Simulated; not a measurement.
I need energies of removing a hydrogen of CH₅NOSiTe, SMILES OC1([TeH])N[SiH2]1. Use the program through its Python package. Level of theory (for the species named): CAM-B3LYP, def2-SVPD basis, multiplicity 1.

```yaml
atoms:
  - { symbol: O, position_ang: [-1.3455, 0.6809, -0.2327] }
  - { symbol: C, position_ang: [-0.2670, -0.1020, -0.2260] }
  - { symbol: Te, position_ang: [0.0136, -1.4692, -1.8591] }
  - { symbol: N, position_ang: [1.0002, 0.5792, 0.2139] }
  - { symbol: Si, position_ang: [0.2531, -0.6581, 1.4145] }
  - { symbol: H, position_ang: [-1.3449, 1.2343, -1.1046] }
  - { symbol: H, position_ang: [0.1638, -0.1417, -2.9564] }
  - { symbol: H, position_ang: [0.7206, 1.5318, 0.5835] }
  - { symbol: H, position_ang: [-0.2765, 0.0937, 2.6366] }
  - { symbol: H, position_ang: [1.1656, -1.8002, 1.5332] }
```

`bde_ch5nosite.py`
```python
'''X-H bond energies of CH5NOSiTe without relaxation.'''

import dft as az

BASIS_SET = 'def2-SVPD'
FUNCTIONAL = 'cam_b3lyp'


def energy_of(molecule, charge=0, unpaired=0):
    calc = molecule.calculation().basis(gaussian=BASIS_SET).functional(FUNCTIONAL)
    if charge:
        calc = calc.charge(charge)
    if unpaired:
        calc = calc.spin('collinear', total=unpaired)
    return calc.run().report['free_energy_ev']

def without(molecule, index):
    rest = az.Crystal.molecule()
    for i, site in enumerate(molecule.cartesian_sites):
        if i != index:
            rest = rest.atom(site.symbol, site.position_ang)
    return rest

mol = (
    az.Crystal.molecule()
    .atom('O', (-1.3455, 0.6809, -0.2327))
    .atom('C', (-0.267, -0.102, -0.226))
    .atom('Te', (0.0136, -1.4692, -1.8591))
    .atom('N', (1.0002, 0.5792, 0.2139))
    .atom('Si', (0.2531, -0.6581, 1.4145))
    .atom('H', (-1.3449, 1.2343, -1.1046))
    .atom('H', (0.1638, -0.1417, -2.9564))
    .atom('H', (0.7206, 1.5318, 0.5835))
    .atom('H', (-0.2765, 0.0937, 2.6366))
    .atom('H', (1.1656, -1.8002, 1.5332))
)

whole = energy_of(mol, 0)
hydrogen = energy_of(az.Crystal.molecule().atom('H', (0, 0, 0)), 0, 1)
print(f'E(molecule) = {whole:.5f} eV, E(H) = {hydrogen:.5f} eV')
for index in [5, 6, 7]:
    radical = energy_of(without(mol, index), 0, 1)
    print(f'H{index}: homolysis {23.060548 * (radical + hydrogen - whole):.1f} kcal/mol')
    anion = energy_of(without(mol, index), -1)
    print(f'H{index}: loss of a proton {23.060548 * (anion - whole):.1f} kcal/mol')
```

Output of `python bde_ch5nosite.py`:
```text
E(molecule) = -19816.31917 eV, E(H) = -13.54842 eV
H5: homolysis 90.6 kcal/mol
H5: loss of a proton 349.3 kcal/mol
H6: homolysis 68.0 kcal/mol
H6: loss of a proton 330.0 kcal/mol
H7: homolysis 102.0 kcal/mol
H7: loss of a proton 377.9 kcal/mol
```

Reading the output:
- Total energies depend on the basis set; only differences at equal settings carry meaning.
- The geometry is a force-field or estimated start, not a minimum of this method, and the basis set is short of its limit. All parts are taken at fixed geometry, without zero-point energy.
- def2 sets replace the cores of elements past krypton by effective core potentials.
- The spin-orbit lowering of heavy atoms is left out.
- Wall time of the script: 2.4 min on 1 thread of Arm Neoverse V2, with other jobs on the host, peak memory 1 GiB.
